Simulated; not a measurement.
# CH6ClNSi2: the cost of one run

All numbers below are computed with an electronic-structure code (RKS r2SCAN-D4/STO-3G).

### Step 1. Starting point

Bond lengths: C1–N2 1.221 Å, N2–Si3 1.739 Å, Si3–Si4 2.390 Å, Si3–Cl5 2.063 Å, C1–H6 1.152 Å, C1–H7 1.126 Å, Si3–H8 1.429 Å, Si4–H9 1.420 Å, Si4–H10 1.454 Å, Si4–H11 1.546 Å. Angles (14 of 16 angles, heavy atoms first): C1–N2–Si3 114.9°, N2–Si3–Si4 113.2°, N2–Si3–Cl5 109.8°, Si4–Si3–Cl5 108.1°, N2–C1–H6 121.5°, N2–C1–H7 127.9°, N2–Si3–H8 109.3°, Si4–Si3–H8 110.9°, Cl5–Si3–H8 105.2°, Si3–Si4–H9 110.4°, Si3–Si4–H10 112.5°, Si3–Si4–H11 107.0°, H6–C1–H7 110.6°, H9–Si4–H10 111.8°.

Coordinates:

```xyz
11

C    -1.9302    1.3910    0.3716
N    -0.9451    0.7834    0.7595
Si   -0.0237    0.0073   -0.4940
Si    1.7539   -1.3518    0.3460
Cl    0.7943    1.4297   -1.7441
H    -2.6101    1.9638    1.1041
H    -2.2799    1.5348   -0.6885
H    -0.9030   -0.7571   -1.3217
H     2.4249   -2.0043   -0.7213
H     2.6751   -0.6040    1.1867
H     1.1091   -2.4498    1.2223
```

### Step 2. Relaxing the start

input.yaml

```yaml
crystal:
  periodic: [false, false, false]
  atoms:
    - { symbol: C, position_ang: [-1.9302, 1.391, 0.3716] }
    - { symbol: "N", position_ang: [-0.9451, 0.7834, 0.7595] }
    - { symbol: Si, position_ang: [-0.0237, 0.0073, -0.494] }
    - { symbol: Si, position_ang: [1.7539, -1.3518, 0.346] }
    - { symbol: Cl, position_ang: [0.7943, 1.4297, -1.7441] }
    - { symbol: H, position_ang: [-2.6101, 1.9638, 1.1041] }
    - { symbol: H, position_ang: [-2.2799, 1.5348, -0.6885] }
    - { symbol: H, position_ang: [-0.903, -0.7571, -1.3217] }
    - { symbol: H, position_ang: [2.4249, -2.0043, -0.7213] }
    - { symbol: H, position_ang: [2.6751, -0.604, 1.1867] }
    - { symbol: H, position_ang: [1.1091, -2.4498, 1.2223] }
basis:
  gaussian: { orbitals: STO-3G }
hamiltonian:
  xc: r2scan
  dispersion: d4
relax:
  f_tol: 0.02
  max_steps: 40
scf:
  lower_state_search: "off"
```

On the command line:

```console
dft run input.yaml --threads 1 --pin off --max-ram 2048MiB --backend cpu --events-out ev --progress --plain --runs-dir out
```

**Question.** How long does this run take on 1 thread of Intel Xeon at 2.70GHz, shared host, and how much memory does it need?

About 61 s, with a peak of 0.16 GiB.
